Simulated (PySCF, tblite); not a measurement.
# C₅H₁₁BFP: geometry, infrared bands and NMR shifts

Aim: predict the infrared bands and NMR shifts of C₅H₁₁BFP (`[BH3-][P@H+]1CC(C)=C(F)C1`).

Computed with tblite 0.8.0 and PySCF 2.14.0, with density-fitted response routines of our own, on a single molecule in the gas phase. Atoms count from 0, in the outputs and in this text.

## 1. The starting structure

19 atoms, charge 0, multiplicity 1; geometry from: force field or distance geometry start.

Bonds of the start (Å): B0–P1 1.86, P1–C2 1.82, C2–C3 1.48, C3–C4 1.53, C3–C5 1.28, C5–F6 1.40, C5–C7 1.46, C7–P1 1.84, B0–H8 1.21, B0–H9 1.18, B0–H10 1.21, P1–H11 1.41, C2–H12 1.10, C2–H13 1.09, C4–H14 1.12, C4–H15 1.10, C4–H16 1.11, C7–H17 1.09, C7–H18 1.11.

## 2. Relaxing the molecule with GFN2-xTB

What the job is given:

```
{"job": {"kind": "relax", "xc": "GFN2-xTB", "basis": "xTB"}, "charge": 0, "multiplicity": 1}
B     -2.807800    -0.528700     0.095800
P     -1.134600     0.095500     0.625700
C      0.240800    -1.026600     0.202000
C      1.287500    -0.032600    -0.107800
C      2.755400    -0.459800    -0.032800
C      0.928100     1.162700    -0.408400
F      1.863900     2.161100    -0.706700
C     -0.497100     1.462800    -0.421900
H     -3.578200     0.379500    -0.109200
H     -2.669300    -1.213100    -0.860400
H     -3.331800    -1.184500     0.963000
H     -1.071500     0.468200     1.981600
H     -0.084600    -1.526400    -0.723100
H      0.490900    -1.725800     1.005700
H      2.798800    -1.231500     0.775400
H      3.412800     0.397700     0.178600
H      3.065600    -0.881700    -1.014100
H     -0.773700     2.433600    -0.014800
H     -0.905000     1.258900    -1.436100
```

Launch:

```console
$ OMP_NUM_THREADS=1 python probes_run.py task.json out
```

This one command runs all jobs of the session in turn.

What it wrote:

```text
step      E/eV     max force
  0    -673.91138    4.386
  1    -674.15507    2.984
  2    -674.30786    0.986
  3    -674.39298    0.788
  4    -674.44763    0.753
  5    -674.48779    0.330
  6    -674.50382    0.266
  7    -674.51847    0.248
  8    -674.53370    0.337
  9    -674.54784    0.272
 10    -674.55691    0.184
 11    -674.56207    0.158
 12    -674.56575    0.163
 13    -674.56981    0.159
 14    -674.57405    0.176
 15    -674.57735    0.121
 16    -674.57932    0.098
 17    -674.58075    0.080
 18    -674.58221    0.117
 19    -674.58393    0.131
 20    -674.58585    0.105
 21    -674.58769    0.094
 22    -674.58941    0.108
 23    -674.59131    0.148
 24    -674.59363    0.155
 25    -674.59593    0.117
 26    -674.59784    0.103
 27    -674.59976    0.159
 28    -674.60189    0.161
 29    -674.60382    0.099
 30    -674.60545    0.104
 31    -674.60695    0.092
 32    -674.60861    0.126
 33    -674.61049    0.121
 34    -674.61203    0.079
 35    -674.61287    0.065
 36    -674.61344    0.061
 37    -674.61409    0.069
 38    -674.61497    0.077
 39    -674.61604    0.070
 40    -674.61705    0.065
 41    -674.61786    0.074
 42    -674.61856    0.070
 43    -674.61930    0.080
 44    -674.62009    0.071
 45    -674.62105    0.075
 46    -674.62186    0.059
 47    -674.62275    0.072
 48    -674.62361    0.064
 49    -674.62460    0.083
 50    -674.62567    0.101
 51    -674.62684    0.092
 52    -674.62784    0.100
 53    -674.62869    0.077
 54    -674.62945    0.062
 55    -674.63046    0.067
 56    -674.63126    0.060
 57    -674.63193    0.051
 58    -674.63238    0.048
 59    -674.63280    0.041
 60    -674.63319    0.038
 61    -674.63352    0.036
 62    -674.63381    0.035
 63    -674.63404    0.040
 64    -674.63421    0.035
 65    -674.63434    0.025
 66    -674.63445    0.025
 67    -674.63456    0.032
 68    -674.63471    0.033
 69    -674.63484    0.025
 70    -674.63493    0.018
 71    -674.63500    0.019
 72    -674.63507    0.025
 73    -674.63517    0.026
 74    -674.63530    0.027
 75    -674.63547    0.034
 76    -674.63569    0.038
 77    -674.63594    0.034
 78    -674.63622    0.038
 79    -674.63653    0.056
 80    -674.63689    0.063
 81    -674.63730    0.050
 82    -674.63763    0.039
 83    -674.63781    0.034
 84    -674.63792    0.026
 85    -674.63801    0.030
 86    -674.63809    0.035
 87    -674.63820    0.019
 88    -674.63829    0.018
 89    -674.63832    0.018
 90    -674.63839    0.016
 91    -674.63845    0.015
 92    -674.63850    0.014
 93    -674.63853    0.015
 94    -674.63856    0.016
 95    -674.63859    0.014
 96    -674.63864    0.012
 97    -674.63867    0.011
 98    -674.63869    0.009
```

Along the way: (not every step is listed)

| step | energy from step 0 (eV) | largest force (eV/Å) |
| --- | --- | --- |
| 0 | 0.0000 | 4.3863 |
| 1 | -0.2437 | 2.9841 |
| 2 | -0.3965 | 0.9861 |
| 3 | -0.4816 | 0.7880 |
| 4 | -0.5362 | 0.7530 |
| 5 | -0.5764 | 0.3302 |
| 6 | -0.5924 | 0.2663 |
| 7 | -0.6071 | 0.2479 |
| 8 | -0.6223 | 0.3370 |
| 16 | -0.6679 | 0.0978 |
| 24 | -0.6822 | 0.1548 |
| 32 | -0.6972 | 0.1257 |
| 40 | -0.7057 | 0.0650 |
| 48 | -0.7122 | 0.0637 |
| 56 | -0.7199 | 0.0604 |
| 64 | -0.7228 | 0.0354 |
| 72 | -0.7237 | 0.0246 |
| 80 | -0.7255 | 0.0631 |
| 88 | -0.7269 | 0.0182 |
| 93 | -0.7271 | 0.0154 |
| 94 | -0.7272 | 0.0155 |
| 95 | -0.7272 | 0.0137 |
| 96 | -0.7273 | 0.0121 |
| 97 | -0.7273 | 0.0108 |
| 98 | -0.7273 | 0.0095 |

Close pairs (by a distance rule), those that changed most:

| bond | before (Å) | after (Å) | change (Å) |
| --- | --- | --- | --- |
| C5–F6 | 1.401 | 1.351 | -0.050 |
| B0–P1 | 1.863 | 1.911 | +0.048 |
| C3–C5 | 1.284 | 1.326 | +0.043 |
| C5–C7 | 1.457 | 1.497 | +0.041 |
| C3–C4 | 1.531 | 1.491 | -0.039 |
| C2–C3 | 1.476 | 1.505 | +0.029 |
| C4–H14 | 1.118 | 1.090 | -0.029 |
| P1–C2 | 1.825 | 1.849 | +0.024 |

The end geometry stands in the next job.

## 3. Vibrational analysis with GFN2-xTB

What the job is given:

```
{"job": {"kind": "ir", "xc": "GFN2-xTB", "basis": "xTB"}, "charge": 0, "multiplicity": 1}
B     -2.958824    -0.595349    -0.003293
P     -1.254385     0.074768     0.540999
C      0.241885    -0.982512     0.288853
C      1.359534    -0.036118    -0.059301
C      2.771339    -0.516653    -0.050129
C      0.948279     1.183040    -0.381947
F      1.785697     2.173099    -0.759462
C     -0.514035     1.504486    -0.365068
H     -3.737036     0.282111     0.187981
H     -2.775169    -0.836660    -1.158690
H     -3.148986    -1.562793     0.661417
H     -0.982460     0.501944     1.846343
H      0.051025    -1.678641    -0.535538
H      0.464104    -1.579366     1.176514
H      3.050932    -0.847843     0.949739
H      3.445376     0.277257    -0.360395
H      2.884536    -1.363593    -0.726101
H     -0.719423     2.460823     0.121411
H     -0.922193     1.551250    -1.380795
```

What it wrote:

```text
mode    cm-1     km/mol
  1      61.1      9.80
  2     101.3      5.70
  3     131.1      0.15
  4     159.8      1.52
  5     177.7      0.87
  6     192.2      1.04
  7     250.0      4.35
  8     308.4      1.06
  9     369.2      8.39
 10     374.3      2.81
 11     466.0      3.02
 12     547.0      7.63
 13     558.1      3.19
 14     660.8     43.08
 15     693.7      8.72
 16     747.1     12.33
 17     754.2      5.72
 18     768.9     16.32
 19     795.1      6.95
 20     803.1     10.12
 21     908.0     77.89
 22     914.1     74.31
 23     966.1      1.86
 24    1010.4     24.60
 25    1044.4     29.27
 26    1077.7    146.78
 27    1084.5     15.22
 28    1106.7     26.45
 29    1146.2     18.28
 30    1178.5     10.04
 31    1195.2     37.69
 32    1200.8     24.97
 33    1224.7    187.28
 34    1269.6     14.72
 35    1403.1      6.81
 36    1418.2      6.13
 37    1425.3      4.05
 38    1467.9      8.32
 39    1474.4      2.32
 40    1753.2     24.53
 41    2238.3    294.97
 42    2409.2    133.01
 43    2461.3    149.69
 44    2468.2    147.22
 45    2917.3      6.75
 46    2920.6      9.91
 47    2958.8      9.18
 48    2963.7      6.32
 49    3001.7     19.90
 50    3016.3     22.41
 51    3055.0     11.07
```

Which atoms move in the most intense modes:

| cm⁻¹ | km/mol | atoms |
| --- | --- | --- |
| 908 | 77.9 | H11 50 %, C2 18 % |
| 914 | 74.3 | H11 53 %, C7 17 % |
| 1078 | 146.8 | H9 28 %, H10 26 %, H8 26 %, B0 16 % |
| 1225 | 187.3 | C5 36 %, C7 25 % |
| 2238 | 295.0 | H11 97 % |
| 2409 | 133.0 | H9 93 % |
| 2461 | 149.7 | H10 90 % |
| 2468 | 147.2 | H8 91 % |

## 4. Shielding tensors: PBE0/pcSseg-1

Same as in step 3 but for these lines:

```diff
@@ -1,2 +1,2 @@
-{"job": {"kind": "ir", "xc": "GFN2-xTB", "basis": "xTB"}, "charge": 0, "multiplicity": 1}
+{"job": {"kind": "nmr", "xc": "PBE0", "basis": "pcSseg-1"}, "charge": 0, "multiplicity": 1}
 B     -2.958824    -0.595349    -0.003293
```

With the program's defaults for keys left out, this is: GIAO PBE0/pcSseg-1 NMR shielding, non-relativistic, gas phase.

What it wrote:

```text
coarse grid: 16048 points
cycle   1  E = -662.4815526668  dE =  1.039e+00  |g| = 5.980e-01  |ddm| = 3.918e+00
cycle   2  E = -662.4553577980  dE =  2.619e-02  |g| = 7.233e-01  |ddm| = 1.376e+00
cycle   3  E = -662.5682679608  dE = -1.129e-01  |g| = 1.202e-01  |ddm| = 7.494e-01
cycle   4  E = -662.5713713384  dE = -3.103e-03  |g| = 3.735e-02  |ddm| = 1.376e-01
cycle   5  E = -662.5716839060  dE = -3.126e-04  |g| = 1.478e-02  |ddm| = 4.474e-02
cycle   6  E = -662.5717284595  dE = -4.455e-05  |g| = 4.258e-03  |ddm| = 1.779e-02
cycle   7  E = -662.5717323034  dE = -3.844e-06  |g| = 7.397e-04  |ddm| = 5.085e-03
final grid: 149872 points
cycle   8  E = -662.6264155982  dE = -4.437e-05  |g| = 8.983e-03  |ddm| = 3.488e-02
cycle   9  E = -662.6264069162  dE =  8.682e-06  |g| = 1.135e-02  |ddm| = 1.788e-02
cycle  10  E = -662.6264354422  dE = -2.853e-05  |g| = 1.674e-03  |ddm| = 1.068e-02
cycle  11  E = -662.6264359741  dE = -5.320e-07  |g| = 2.676e-04  |ddm| = 1.756e-03
cycle  12  E = -662.6264359859  dE = -1.175e-08  |g| = 1.402e-04  |ddm| = 3.711e-04
cycle  13  E = -662.6264359906  dE = -4.753e-09  |g| = 3.489e-05  |ddm| = 1.527e-04
cycle  14  E = -662.6264359909  dE = -3.063e-10  |g| = 6.579e-06  |ddm| = 4.424e-05
converged SCF energy = -662.6264359909

GIAO shielding tensors (ppm)
atom      isotropic    diamagn.    paramagn.     s11        s22        s33       span
  0 B      150.416     188.950     -38.534    144.910    149.174    157.164     12.254
  1 P      343.159     967.192    -624.033    258.505    336.337    434.634    176.128
  2 C      154.385     256.068    -101.683    131.213    149.727    182.216     51.003
  3 C       67.496     266.824    -199.328    -28.206     87.602    143.092    171.298
  4 C      171.653     242.793     -71.140    154.098    174.183    186.678     32.580
  5 C       24.146     253.104    -228.957    -62.966     50.178     85.227    148.193
  6 F      289.607     475.011    -185.404    181.522    293.183    394.116    212.594
  7 C      156.125     259.614    -103.489    131.737    156.857    179.782     48.045
  8 H       30.747      28.239       2.508     27.036     29.067     36.139      9.102
  9 H       30.783      29.055       1.728     27.234     29.853     35.262      8.028
 10 H       30.758      28.344       2.413     27.127     29.151     35.995      8.868
 11 H       26.692      30.861      -4.169     23.734     24.001     32.342      8.608
 12 H       29.074      33.061      -3.987     24.799     28.242     34.181      9.383
 13 H       29.438      33.108      -3.670     25.074     28.187     35.052      9.978
 14 H       30.167      27.917       2.250     25.551     28.087     36.864     11.314
 15 H       29.141      28.429       0.711     23.975     28.794     34.654     10.678
 16 H       30.202      27.878       2.324     25.484     28.015     37.108     11.623
 17 H       29.052      31.020      -1.968     24.851     27.077     35.229     10.377
 18 H       28.723      31.848      -3.125     24.616     27.433     34.121      9.506
```

Run time: 45 s. Hardware: 1 thread of Arm Neoverse V1, shared host; peak memory 0.88 GiB.

The references, computed at this level on geometries of the same kind, shield at (ppm): 1H TMS 31.72, 13C TMS 186.9, 19F CFCl3 170.9, 31P H3PO4 318.4, 11B BF3·OEt2 100.1. Their shielding less the atom's gives the shift. The references are single molecules in the gas phase, so shifts against H2O, NH3, PH3, H3PO4 or CFCl3 are not on the usual liquid scales and can be off by tens of ppm. Atoms listed in one row are averaged.

| atoms | environment | σ (ppm) | δ (ppm) | δ scaled to CDCl3 |
| --- | --- | --- | --- | --- |
| C5 | fully substituted alkene carbon | 24.1 | 162.8 | 157.0 |
| C3 | fully substituted alkene carbon | 67.5 | 119.4 | 114.6 |
| C2 | allylic sp3 CH2 bonded to P | 154.4 | 32.5 | 29.8 |
| C7 | allylic sp3 CH2 bonded to P | 156.1 | 30.8 | 28.1 |
| C4 | allylic methyl carbon | 171.7 | 15.3 | 13.0 |
| H11 | hydrogen on a phosphorus bonded to 2 C, B, in a 5-membered ring | 26.69 | 5.02 | – |
| H18 | hydrogen on an allylic sp3 CH2 bonded to P | 28.72 | 2.99 | 2.93 |
| H17 | hydrogen on an allylic sp3 CH2 bonded to P | 29.05 | 2.66 | 2.62 |
| H12 | hydrogen on an allylic sp3 CH2 bonded to P | 29.07 | 2.64 | 2.60 |
| H13 | hydrogen on an allylic sp3 CH2 bonded to P | 29.44 | 2.28 | 2.25 |
| H14, H15, H16 | hydrogen on an allylic methyl carbon | 29.84 | 1.88 | 1.88 |
| H8, H9, H10 | hydrogen on a boron bonded to P | 30.76 | 0.95 | – |
| B0 | boron bonded to P, 3 H | 150.4 | -50.3 | – |
| P1 | phosphorus bonded to 2 C, B, H, in a 5-membered ring | 343.2 | -24.8 | – |
| F6 | vinylic fluorine | 289.6 | -118.7 | – |

The scaled column applies a straight-line fit of computed shieldings to shifts measured in CDCl3, and one for carbons that bear F (root-mean-square error 0.16 ppm for H, 1.9 ppm for C).

The run also stored atomic charges by several schemes (e):

| atoms | Mulliken | IAO | Hirshfeld | ESP fit |
| --- | --- | --- | --- | --- |
| B0 | -0.20 | -0.67 | -0.16 | -0.31 |
| P1 | 0.34 | 0.91 | 0.37 | 0.47 |
| C2 | -0.34 | -0.45 | -0.10 | -0.37 |
| C3 | -0.48 | -0.04 | -0.02 | 0.13 |
| C4 | -0.12 | -0.43 | -0.12 | -0.59 |
| C5 | 0.36 | 0.26 | 0.07 | 0.16 |
| F6 | -0.27 | -0.27 | -0.08 | -0.17 |
| C7 | -0.41 | -0.48 | -0.11 | -0.38 |

Mayer bond orders: B0–P1 0.85, P1–C2 0.94, C2–C3 1.01, C3–C4 1.08, C3–C5 1.75, C5–F6 0.94, C5–C7 1.06, C7–P1 0.94.

Ring of atoms P1, C2, C3, C5, C7: NICS(0) -5.4, NICS(1) -3.4, NICS(1)zz 0.0 ppm (means of both faces).

Orbitals, density, ELF and potential are computed afterwards from the orbital file.

Frontier orbitals at PBE0/pcSseg-1, with the share of their density that lies nearest to each atom:

| orbital | energy (eV) | lies on |
| --- | --- | --- |
| HOMO | -7.37 | C3, C5 about 32 % each; F6 10 % |
| LUMO | -0.01 | C3, C5 about 24 % each; P1 11 % |

ELF in a plane through or near 10 of the atoms.

Ten even steps from '0' (0.00) to '9' (1.00):
```
0000000000000000000000000000
0000000000000000000000000000
0000000000000000000000000000
0000000013430013100000000000
0000000147860057510000000000
0000000378570278620000000000
0000000378765733510001100000
0000163001312922630029983000
0000899811784359865269999000
0001899956334025038579999000
0000378229318686149319985000
0000024227677169588235431000
0000014752024145223899820000
0000001210026741004999960000
0000000000015420003999950000
0000000000001000000487300000
0000000000000000000000000000
0000000000000000000000000000
0000000000000000000000000000
0000000000000000000000000000
```
The map spans 12.7 Å across and 10.0 Å up, centred on the molecule. Atoms in the plane (x, y in Å): B0 (3.0, -0.5), C2 (-0.2, -1.0), C3 (-1.4, 0.0), C4 (-2.8, -0.5), C5 (-1.0, 1.2), F6 (-1.8, 2.3), C7 (0.5, 1.6), H8 (3.7, 0.3), H10 (3.2, -1.6), H15 (-3.5, 0.3).

log10 of the density (e/Å³) in the same plane.

Ten even steps from '0' (-4.0) to '9' (1.0):
```
0000000000000000000000000000
0000000000000011000000000000
0000000023332222210000000000
0000000345654444432100000000
0000002467875556543210000000
0000013579986677654322110000
0000123579987788764333322000
0001344556798889765445543200
0003466666788777776667654210
0013568777887677877778764210
0013467888898777887787764210
0013457998778987777787654210
0002356776668987666787653200
0001245555457776445677543100
0000233443446654334565532100
0000012222234433223344321000
0000000011122222112222210000
0000000000000000000010000000
0000000000000000000000000000
0000000000000000000000000000
```
The map spans 12.7 Å across and 10.0 Å up, centred on the molecule. Atoms in the plane (x, y in Å): B0 (3.0, -0.5), C2 (-0.2, -1.0), C3 (-1.4, 0.0), C4 (-2.8, -0.5), C5 (-1.0, 1.2), F6 (-1.8, 2.3), C7 (0.5, 1.6), H8 (3.7, 0.3), H10 (3.2, -1.6), H15 (-3.5, 0.3).

On the surface of density 0.002 e/bohr³ the electrostatic potential runs from -1.30 to 1.27 V.

## 5. Results

| quantity | value |
| --- | --- |
| strongest single infrared mode (GFN2-xTB) | 2238 cm⁻¹, 295 km/mol |
| zero-point energy (GFN2-xTB) | 90.9 kcal/mol |
| 13C shifts against TMS (PBE0/pcSseg-1) | 162.8, 119.4, 32.5, 30.8, 15.3 ppm |
| 1H shifts against TMS (PBE0/pcSseg-1, means over atoms taken as alike) | 5.02, 2.99, 2.66, 2.64, 2.28, 1.88, 0.95 ppm |
| 11B shifts against BF3·OEt2 (PBE0/pcSseg-1) | -50.3 ppm |
| 31P shifts against H3PO4 (PBE0/pcSseg-1) | -24.8 ppm |
| 19F shifts against CFCl3 (PBE0/pcSseg-1) | -118.7 ppm |
| surface potential, least and greatest | -1.30 V and 1.27 V |

In words: The optimisation took 98 steps and gained 0.727 eV; among the close pairs (by a distance rule), C5–F6 changed most, from 1.401 to 1.351 Å. All 51 modes are real, so the xTB geometry is a minimum. The strongest single mode, at 2238 cm⁻¹, moves mainly H11. GFN2-xTB is a fitted tight-binding method: band positions and strengths are rough. Its intensities can rank the bands wrongly. At PBE0/pcSseg-1: The widest tensor belongs to F6: span 213 ppm, with a paramagnetic part of -185 ppm.
